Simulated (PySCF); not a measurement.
**C2H7FGeO: core binding energies at several levels of theory**

How much do the core binding energies of C2H7FGeO (`C[O][Ge@H]([CH3])[F]`) depend on the level of theory, and what does each level cost?

Programs: PySCF 2.14.0, with density-fitted response routines of our own. Each step states its level of theory. These are calculated values for one molecule in the gas phase, unless marked as measured. Atoms are numbered from 0 throughout.

**1. Starting geometry**

12 atoms, charge 0, multiplicity 1; geometry from: GFN2-xTB. The atoms were then displaced at random by about 0.01 Å, so the start is not that level's minimum.

Bonds of the start (Å): C0–O1 1.44, O1–Ge2 1.75, Ge2–C3 1.93, Ge2–F4 1.73, C0–H5 1.09, C0–H6 1.10, C0–H7 1.07, Ge2–H8 1.55, C3–H9 1.12, C3–H10 1.09, C3–H11 1.09.

**2. Relaxing the molecule at PBE0-D3(BJ)/def2-SVP**

What the job is given:

```
{"job": {"xc": "PBE0", "basis": "def2-SVP", "d3": "d3bj", "grid": 1, "shake": 0.01, "kind": "geom"}, "charge": 0, "multiplicity": 1}
C      1.684860    -0.547570    -1.084370
O      1.023030     0.596930    -0.520560
Ge    -0.119240     0.681020     0.806130
C     -1.805510    -0.185640     0.450230
F     -0.377610     2.389700     0.782660
H      0.936440    -1.235940    -1.482550
H      2.286930    -0.154490    -1.911510
H      2.324310    -1.022680    -0.371330
H      0.599240     0.481800     2.162410
H     -2.566870     0.090480     1.220040
H     -2.204620     0.146990    -0.508070
H     -1.741290    -1.268880     0.447890
```

Command:

```
OMP_NUM_THREADS=1 python probes_run.py task.json out
```

The driver reads the jobs from task.json and runs them one after another.

The program printed:

```text
step   0  E = -2331.55326225  max force = 0.039665
step   1  E = -2331.55845816  max force = 0.007433
step   2  E = -2331.55884823  max force = 0.002092
step   3  E = -2331.55891785  max force = 0.001279
step   4  E = -2331.55893441  max force = 0.000746
step   5  E = -2331.55894403  max force = 0.000621
step   6  E = -2331.55895039  max force = 0.000741
step   7  E = -2331.55895901  max force = 0.000830
step   8  E = -2331.55897678  max force = 0.001397
step   9  E = -2331.55902796  max force = 0.002913
step  10  E = -2331.55908601  max force = 0.002595
step  11  E = -2331.55922945  max force = 0.001257
step  12  E = -2331.55964568  max force = 0.002849
step  13  E = -2331.55979277  max force = 0.002069
step  14  E = -2331.56011489  max force = 0.002046
step  15  E = -2331.56041926  max force = 0.003396
step  16  E = -2331.56152402  max force = 0.006067
step  17  E = -2331.56116276  max force = 0.010098
step  18  E = -2331.56210253  max force = 0.005821
step  19  E = -2331.56282069  max force = 0.002095
step  20  E = -2331.56304295  max force = 0.002034
step  21  E = -2331.56333264  max force = 0.001492
step  22  E = -2331.56344478  max force = 0.000916
step  23  E = -2331.56351588  max force = 0.000634
step  24  E = -2331.56360135  max force = 0.000875
step  25  E = -2331.56368081  max force = 0.001198
step  26  E = -2331.56374322  max force = 0.000858
step  27  E = -2331.56377021  max force = 0.000469
step  28  E = -2331.56377902  max force = 0.000323
optimisation converged
```

Run time: 3 min. Hardware: 1 thread of Arm Neoverse V2, shared host; peak memory 0.51 GiB.

Along the way: (the energy doesn't fall at every step)

```tsv
step	energy from step 0 (eV)	largest force component (eV/Å)
0	0.0000	2.0397
1	-0.1414	0.3822
2	-0.1520	0.1076
3	-0.1539	0.0658
4	-0.1543	0.0384
5	-0.1546	0.0319
6	-0.1548	0.0381
7	-0.1550	0.0427
8	-0.1555	0.0718
9	-0.1569	0.1498
10	-0.1585	0.1334
11	-0.1624	0.0646
12	-0.1737	0.1465
13	-0.1777	0.1064
14	-0.1865	0.1052
15	-0.1948	0.1746
16	-0.2248	0.3120
17	-0.2150	0.5193
18	-0.2406	0.2993
19	-0.2601	0.1077
20	-0.2661	0.1046
21	-0.2740	0.0767
22	-0.2771	0.0471
23	-0.2790	0.0326
24	-0.2813	0.0450
25	-0.2835	0.0616
26	-0.2852	0.0441
27	-0.2859	0.0241
28	-0.2862	0.0166
```

Close pairs (by a distance rule), those that changed most:

```tsv
bond	before (Å)	after (Å)	change (Å)
C0–H7	1.069	1.105	+0.035
C0–O1	1.437	1.403	-0.034
Ge2–F4	1.728	1.748	+0.019
C3–H9	1.117	1.099	-0.019
C0–H5	1.092	1.107	+0.015
C3–H11	1.085	1.099	+0.014
O1–Ge2	1.753	1.765	+0.012
C3–H10	1.090	1.099	+0.009
```

The end geometry stands in the next job.

```tsv
at the end point	value
point group (found at 0.08 Å tolerance)	C1
rotational constants (GHz, main isotopes)	5.164, 2.561, 1.971
dipole moment (D)	1.83
```

**3. Core holes by ΔSCF: SCAN, X2C**

What the job is given:

```
{"job": {"kind": "xps"}, "charge": 0, "multiplicity": 1}
C      1.826376    -0.531682    -1.055418
O      0.453695    -0.542960    -0.765846
Ge    -0.186752     0.367939     0.603358
C     -2.088307     0.092711     0.625786
F      0.144821     2.053211     0.280653
H      2.448639    -0.777861    -0.173105
H      2.027672    -1.290094    -1.827928
H      2.160184     0.447656    -1.442249
H      0.623151     0.043696     1.871324
H     -2.559614     0.721165     1.393916
H     -2.501906     0.351189    -0.358789
H     -2.308246    -0.963151     0.838653
```

With the program's defaults for keys left out, this is: delta-SCF UKS SCAN, pcX-2 on the ionised atom, pcseg-1 elsewhere, spin-free X2C.

The program printed:

```text
ground state, core basis on atom 0 (C), 149 functions
  cycle   1  E = -2349.39392764  |g| = 8.58e-01
  cycle   2  E = -2348.95728575  |g| = 1.72e+00
  cycle   3  E = -2349.53066907  |g| = 1.96e-01
  cycle   4  E = -2349.53849657  |g| = 8.03e-02
  cycle   5  E = -2349.53967063  |g| = 3.38e-02
  cycle   6  E = -2349.53985449  |g| = 1.00e-02
  cycle   7  E = -2349.53987930  |g| = 9.94e-04
  cycle   8  E = -2349.53988003  |g| = 4.11e-04
  E(ground) = -2349.67154525 Eh
hole in C 1s of atom 0
  cycle   1  E = -2338.25012151  |g| = 1.50e+00
  cycle   2  E = -2336.80150076  |g| = 2.19e+00
  cycle   3  E = -2338.65604898  |g| = 5.66e-01
  cycle   4  E = -2338.72329983  |g| = 4.50e-01
  cycle   5  E = -2338.79464643  |g| = 1.14e-01
  cycle   6  E = -2338.79865415  |g| = 4.96e-02
  cycle   7  E = -2338.79968588  |g| = 1.62e-02
  cycle   8  E = -2338.79978141  |g| = 7.09e-03
  cycle   9  E = -2338.79980540  |g| = 3.00e-03
  cycle  10  E = -2338.79981298  |g| = 1.41e-03
  cycle  11  E = -2338.79981557  |g| = 3.73e-04
  E(ion) = -2338.93119518 Eh   <S^2> = 0.7720   hole on atom = 1.000   binding energy = 292.260 eV
ground state, core basis on atom 1 (O), 149 functions
  cycle   1  E = -2349.57141046  |g| = 1.02e-01
  cycle   2  E = -2349.57002690  |g| = 9.92e-02
  cycle   3  E = -2349.57110507  |g| = 6.49e-02
  cycle   4  E = -2349.57184144  |g| = 8.01e-03
  cycle   5  E = -2349.57185344  |g| = 2.31e-03
  cycle   6  E = -2349.57185103  |g| = 5.14e-04
  cycle   7  E = -2349.57185473  |g| = 9.98e-05
  E(ground) = -2349.70136603 Eh
hole in O 1s of atom 1
  cycle   1  E = -2328.97033974  |g| = 2.23e+00
  cycle   2  E = -2328.39850740  |g| = 2.29e+00
  cycle   3  E = -2329.72978058  |g| = 4.92e-01
  cycle   4  E = -2329.74599155  |g| = 4.21e-01
  cycle   5  E = -2329.80436019  |g| = 8.57e-02
  cycle   6  E = -2329.80672018  |g| = 2.66e-02
  cycle   7  E = -2329.80707177  |g| = 7.29e-03
  cycle   8  E = -2329.80709744  |g| = 1.94e-03
  cycle   9  E = -2329.80709909  |g| = 7.72e-04
  cycle  10  E = -2329.80709889  |g| = 2.10e-04
  E(ion) = -2329.93774577 Eh   <S^2> = 0.7629   hole on atom = 1.000   binding energy = 537.796 eV
ground state, core basis on atom 3 (C), 149 functions
  cycle   1  E = -2349.53847486  |g| = 9.89e-02
  cycle   2  E = -2349.53451167  |g| = 1.65e-01
  cycle   3  E = -2349.53961297  |g| = 2.37e-02
  cycle   4  E = -2349.53969719  |g| = 1.21e-02
  cycle   5  E = -2349.53972623  |g| = 2.28e-03
  cycle   6  E = -2349.53972788  |g| = 5.66e-04
  cycle   7  E = -2349.53972739  |g| = 9.60e-05
  E(ground) = -2349.67210275 Eh
hole in C 1s of atom 3
  cycle   1  E = -2338.28147671  |g| = 1.50e+00
  cycle   2  E = -2337.68192425  |g| = 1.76e+00
  cycle   3  E = -2338.79933890  |g| = 3.63e-01
  cycle   4  E = -2338.82086889  |g| = 2.91e-01
  cycle   5  E = -2338.84948477  |g| = 5.23e-02
  cycle   6  E = -2338.85034287  |g| = 1.56e-02
  cycle   7  E = -2338.85038784  |g| = 1.30e-02
  cycle   8  E = -2338.85045100  |g| = 4.39e-03
  cycle   9  E = -2338.85046122  |g| = 9.62e-04
  cycle  10  E = -2338.85045944  |g| = 4.29e-04
  E(ion) = -2338.98203359 Eh   <S^2> = 0.7674   hole on atom = 1.000   binding energy = 290.892 eV
ground state, core basis on atom 4 (F), 149 functions
  cycle   1  E = -2349.58257776  |g| = 1.22e-01
  cycle   2  E = -2349.58169384  |g| = 9.38e-02
  cycle   3  E = -2349.58204178  |g| = 7.87e-02
  cycle   4  E = -2349.58289221  |g| = 8.10e-03
  cycle   5  E = -2349.58290690  |g| = 2.31e-03
  cycle   6  E = -2349.58290732  |g| = 3.98e-04
  E(ground) = -2349.71764930 Eh
hole in F 1s of atom 4
  cycle   1  E = -2323.27284360  |g| = 2.59e+00
  cycle   2  E = -2323.12747640  |g| = 2.19e+00
  cycle   3  E = -2324.04579812  |g| = 5.83e-01
  cycle   4  E = -2323.97494814  |g| = 7.04e-01
  cycle   5  E = -2324.17944774  |g| = 6.30e-02
  cycle   6  E = -2324.18063395  |g| = 4.02e-02
  cycle   7  E = -2324.18151162  |g| = 7.18e-03
  cycle   8  E = -2324.18154095  |g| = 1.95e-03
  cycle   9  E = -2324.18154064  |g| = 6.14e-04
  cycle  10  E = -2324.18154015  |g| = 2.33e-04
  E(ion) = -2324.32350737 Eh   <S^2> = 0.7572   hole on atom = 1.000   binding energy = 691.010 eV
```

Run time: 26 s. Hardware: 1 thread of Arm Neoverse V2, shared host; peak memory 0.51 GiB.

Binding energies by hole, beside the orbital energy of the ground state; the difference holds orbital relaxation and, for a density functional, its self-interaction error:

```tsv
hole	stands for	environment	ΔSCF (eV)	−ε (eV)	⟨S²⟩
C1s on C0	C0	methyl carbon bonded to O	292.26	274.9	0.772
O1s on O1	O1	oxygen bonded to C, Ge	537.80	516.6	0.763
C1s on C3	C3	methyl carbon bonded to Ge	290.89	274.0	0.767
F1s on F4	F4	fluorine bonded to Ge	691.01	665.5	0.757
```

**4. Core holes by ΔSCF: B3LYP, X2C**

Settings changed since step 3:

```diff
@@ -1,2 +1,2 @@
-{"job": {"kind": "xps"}, "charge": 0, "multiplicity": 1}
+{"job": {"kind": "xps", "xc": "B3LYP"}, "charge": 0, "multiplicity": 1}
 C      1.826376    -0.531682    -1.055418
```

Method: delta-SCF UKS B3LYP, pcX-2 on the ionised atom, pcseg-1 elsewhere, spin-free X2C.

The program printed:

```text
ground state, core basis on atom 0 (C), 149 functions
  cycle   1  E = -2349.57447825  |g| = 8.60e-01
  cycle   2  E = -2349.24930303  |g| = 1.57e+00
  cycle   3  E = -2349.71539618  |g| = 1.29e-01
  cycle   4  E = -2349.71817909  |g| = 6.95e-02
  cycle   5  E = -2349.71911320  |g| = 1.84e-02
  cycle   6  E = -2349.71916978  |g| = 5.46e-03
  cycle   7  E = -2349.71917694  |g| = 4.92e-04
  E(ground) = -2349.72272476 Eh
hole in C 1s of atom 0
  cycle   1  E = -2338.43224139  |g| = 1.50e+00
  cycle   2  E = -2337.70160476  |g| = 1.88e+00
  cycle   3  E = -2338.93505806  |g| = 3.07e-01
  cycle   4  E = -2338.96863582  |g| = 1.20e-01
  cycle   5  E = -2338.97526082  |g| = 3.93e-02
  cycle   6  E = -2338.97596229  |g| = 1.01e-02
  cycle   7  E = -2338.97600027  |g| = 4.41e-03
  cycle   8  E = -2338.97600848  |g| = 1.44e-03
  cycle   9  E = -2338.97601044  |g| = 4.30e-04
  E(ion) = -2338.97957762 Eh   <S^2> = 0.7610   hole on atom = 1.000   binding energy = 292.336 eV
ground state, core basis on atom 1 (O), 149 functions
  cycle   1  E = -2349.74966263  |g| = 7.13e-02
  cycle   2  E = -2349.74920433  |g| = 6.24e-02
  cycle   3  E = -2349.74962636  |g| = 3.82e-02
  cycle   4  E = -2349.74987250  |g| = 2.99e-03
  cycle   5  E = -2349.74987462  |g| = 9.83e-04
  cycle   6  E = -2349.74987648  |g| = 1.52e-04
  E(ground) = -2349.75327625 Eh
hole in O 1s of atom 1
  cycle   1  E = -2329.16416112  |g| = 2.24e+00
  cycle   2  E = -2328.72641328  |g| = 2.24e+00
  cycle   3  E = -2329.95422596  |g| = 3.63e-01
  cycle   4  E = -2329.97579540  |g| = 2.33e-01
  cycle   5  E = -2329.99355264  |g| = 4.91e-02
  cycle   6  E = -2329.99429543  |g| = 1.27e-02
  cycle   7  E = -2329.99437149  |g| = 2.70e-03
  cycle   8  E = -2329.99437602  |g| = 8.83e-04
  cycle   9  E = -2329.99437695  |g| = 3.28e-04
  E(ion) = -2329.99769189 Eh   <S^2> = 0.7574   hole on atom = 1.000   binding energy = 537.577 eV
ground state, core basis on atom 3 (C), 149 functions
  cycle   1  E = -2349.71867426  |g| = 6.59e-02
  cycle   2  E = -2349.71755462  |g| = 9.34e-02
  cycle   3  E = -2349.71913795  |g| = 1.56e-02
  cycle   4  E = -2349.71918252  |g| = 4.87e-03
  cycle   5  E = -2349.71918288  |g| = 1.10e-03
  cycle   6  E = -2349.71918526  |g| = 2.12e-04
  E(ground) = -2349.72282925 Eh
hole in C 1s of atom 3
  cycle   1  E = -2338.46382363  |g| = 1.51e+00
  cycle   2  E = -2337.99228384  |g| = 1.70e+00
  cycle   3  E = -2338.99492740  |g| = 2.78e-01
  cycle   4  E = -2339.01500417  |g| = 1.73e-01
  cycle   5  E = -2339.02507815  |g| = 2.80e-02
  cycle   6  E = -2339.02537814  |g| = 5.11e-03
  cycle   7  E = -2339.02539191  |g| = 2.41e-03
  cycle   8  E = -2339.02539597  |g| = 1.14e-03
  cycle   9  E = -2339.02539686  |g| = 8.59e-04
  cycle  10  E = -2339.02539681  |g| = 1.24e-04
  E(ion) = -2339.02906451 Eh   <S^2> = 0.7602   hole on atom = 1.000   binding energy = 290.992 eV
ground state, core basis on atom 4 (F), 149 functions
  cycle   1  E = -2349.76967808  |g| = 8.46e-02
  cycle   2  E = -2349.76936532  |g| = 5.88e-02
  cycle   3  E = -2349.76958073  |g| = 4.50e-02
  cycle   4  E = -2349.76987289  |g| = 3.99e-03
  cycle   5  E = -2349.76987503  |g| = 1.43e-03
  cycle   6  E = -2349.76987524  |g| = 2.11e-04
  E(ground) = -2349.77263748 Eh
hole in F 1s of atom 4
  cycle   1  E = -2323.46990973  |g| = 2.60e+00
  cycle   2  E = -2323.48099124  |g| = 2.13e+00
  cycle   3  E = -2324.33478020  |g| = 3.85e-01
  cycle   4  E = -2324.29915640  |g| = 4.66e-01
  cycle   5  E = -2324.38545199  |g| = 3.19e-02
  cycle   6  E = -2324.38577174  |g| = 1.76e-02
  cycle   7  E = -2324.38593495  |g| = 2.22e-03
  cycle   8  E = -2324.38593818  |g| = 5.17e-04
  cycle   9  E = -2324.38593846  |g| = 2.31e-04
  E(ion) = -2324.38824654 Eh   <S^2> = 0.7548   hole on atom = 1.000   binding energy = 690.744 eV
```

It took 35 s on 1 thread of Arm Neoverse V2, shared host; peak memory 0.6 GiB.

Binding energies by hole, beside the orbital energy of the ground state; the difference holds orbital relaxation and, for a density functional, its self-interaction error:

```tsv
hole	stands for	environment	ΔSCF (eV)	−ε (eV)	⟨S²⟩
C1s on C0	C0	methyl carbon bonded to O	292.34	278.2	0.761
O1s on O1	O1	oxygen bonded to C, Ge	537.58	520.8	0.757
C1s on C3	C3	methyl carbon bonded to Ge	290.99	277.4	0.760
F1s on F4	F4	fluorine bonded to Ge	690.74	671.0	0.755
```

**5. Core holes by ΔSCF: PBE0, X2C**

Settings changed since step 4:

```diff
@@ -1,2 +1,2 @@
-{"job": {"kind": "xps", "xc": "B3LYP"}, "charge": 0, "multiplicity": 1}
+{"job": {"kind": "xps", "xc": "PBE0"}, "charge": 0, "multiplicity": 1}
 C      1.826376    -0.531682    -1.055418
```

With the program's defaults for keys left out, this is: delta-SCF UKS PBE0, pcX-2 on the ionised atom, pcseg-1 elsewhere, spin-free X2C.

The program printed:

```text
ground state, core basis on atom 0 (C), 149 functions
  cycle   1  E = -2348.99986375  |g| = 7.84e-01
  cycle   2  E = -2348.79831218  |g| = 1.31e+00
  cycle   3  E = -2349.11828795  |g| = 9.48e-02
  cycle   4  E = -2349.11973117  |g| = 5.17e-02
  cycle   5  E = -2349.12026834  |g| = 1.29e-02
  cycle   6  E = -2349.12029248  |g| = 3.95e-03
  cycle   7  E = -2349.12029741  |g| = 3.53e-04
  E(ground) = -2349.12296375 Eh
hole in C 1s of atom 0
  cycle   1  E = -2337.85668319  |g| = 1.50e+00
  cycle   2  E = -2337.37017879  |g| = 1.70e+00
  cycle   3  E = -2338.36527134  |g| = 2.87e-01
  cycle   4  E = -2338.39422367  |g| = 1.05e-01
  cycle   5  E = -2338.39863598  |g| = 3.68e-02
  cycle   6  E = -2338.39916359  |g| = 1.10e-02
  cycle   7  E = -2338.39921458  |g| = 3.46e-03
  cycle   8  E = -2338.39922341  |g| = 1.56e-03
  cycle   9  E = -2338.39922596  |g| = 9.29e-04
  cycle  10  E = -2338.39922677  |g| = 3.39e-04
  E(ion) = -2338.40189426 Eh   <S^2> = 0.7646   hole on atom = 1.000   binding energy = 291.735 eV
ground state, core basis on atom 1 (O), 149 functions
  cycle   1  E = -2349.15172978  |g| = 9.35e-02
  cycle   2  E = -2349.15140818  |g| = 5.58e-02
  cycle   3  E = -2349.15151456  |g| = 5.05e-02
  cycle   4  E = -2349.15194380  |g| = 3.19e-03
  cycle   5  E = -2349.15194676  |g| = 7.89e-04
  cycle   6  E = -2349.15194565  |g| = 1.78e-04
  E(ground) = -2349.15446373 Eh
hole in O 1s of atom 1
  cycle   1  E = -2328.58017549  |g| = 2.24e+00
  cycle   2  E = -2328.27063198  |g| = 2.13e+00
  cycle   3  E = -2329.37915712  |g| = 3.35e-01
  cycle   4  E = -2329.40116449  |g| = 1.88e-01
  cycle   5  E = -2329.41273872  |g| = 4.20e-02
  cycle   6  E = -2329.41329132  |g| = 9.64e-03
  cycle   7  E = -2329.41333492  |g| = 2.33e-03
  cycle   8  E = -2329.41333807  |g| = 8.07e-04
  cycle   9  E = -2329.41333907  |g| = 3.49e-04
  E(ion) = -2329.41577081 Eh   <S^2> = 0.7588   hole on atom = 1.000   binding energy = 537.117 eV
ground state, core basis on atom 3 (C), 149 functions
  cycle   1  E = -2349.11978659  |g| = 8.42e-02
  cycle   2  E = -2349.11849445  |g| = 1.04e-01
  cycle   3  E = -2349.12042974  |g| = 2.14e-02
  cycle   4  E = -2349.12051174  |g| = 4.67e-03
  cycle   5  E = -2349.12051649  |g| = 1.04e-03
  cycle   6  E = -2349.12051706  |g| = 1.33e-04
  E(ground) = -2349.12328260 Eh
hole in C 1s of atom 3
  cycle   1  E = -2337.88564110  |g| = 1.51e+00
  cycle   2  E = -2337.55569830  |g| = 1.57e+00
  cycle   3  E = -2338.41970494  |g| = 2.59e-01
  cycle   4  E = -2338.43957135  |g| = 1.40e-01
  cycle   5  E = -2338.44619616  |g| = 2.40e-02
  cycle   6  E = -2338.44642080  |g| = 4.29e-03
  cycle   7  E = -2338.44643175  |g| = 2.33e-03
  cycle   8  E = -2338.44643726  |g| = 1.15e-03
  cycle   9  E = -2338.44643680  |g| = 8.14e-04
  cycle  10  E = -2338.44643678  |g| = 1.15e-04
  E(ion) = -2338.44922045 Eh   <S^2> = 0.7633   hole on atom = 1.000   binding energy = 290.456 eV
ground state, core basis on atom 4 (F), 149 functions
  cycle   1  E = -2349.17087153  |g| = 1.11e-01
  cycle   2  E = -2349.17062101  |g| = 5.56e-02
  cycle   3  E = -2349.17066761  |g| = 5.42e-02
  cycle   4  E = -2349.17110521  |g| = 4.29e-03
  cycle   5  E = -2349.17110780  |g| = 1.11e-03
  cycle   6  E = -2349.17110770  |g| = 2.46e-04
  E(ground) = -2349.17316626 Eh
hole in F 1s of atom 4
  cycle   1  E = -2322.89050225  |g| = 2.60e+00
  cycle   2  E = -2323.00855161  |g| = 2.02e+00
  cycle   3  E = -2323.77461474  |g| = 3.26e-01
  cycle   4  E = -2323.75787020  |g| = 3.62e-01
  cycle   5  E = -2323.80979025  |g| = 2.49e-02
  cycle   6  E = -2323.80999852  |g| = 1.21e-02
  cycle   7  E = -2323.81007618  |g| = 1.60e-03
  cycle   8  E = -2323.81007923  |g| = 4.35e-04
  E(ion) = -2323.81167507 Eh   <S^2> = 0.7553   hole on atom = 1.000   binding energy = 690.121 eV
```

It took 34 s on 1 thread of Arm Neoverse V2, shared host; peak memory 0.65 GiB.

The holes in one table. −ε is the ground-state orbital energy:

```tsv
hole	stands for	environment	ΔSCF (eV)	−ε (eV)	⟨S²⟩
C1s on C0	C0	methyl carbon bonded to O	291.74	279.5	0.765
O1s on O1	O1	oxygen bonded to C, Ge	537.12	523.0	0.759
C1s on C3	C3	methyl carbon bonded to Ge	290.46	278.7	0.763
F1s on F4	F4	fluorine bonded to Ge	690.12	673.3	0.755
```

(Continued in part 2 of 3.)
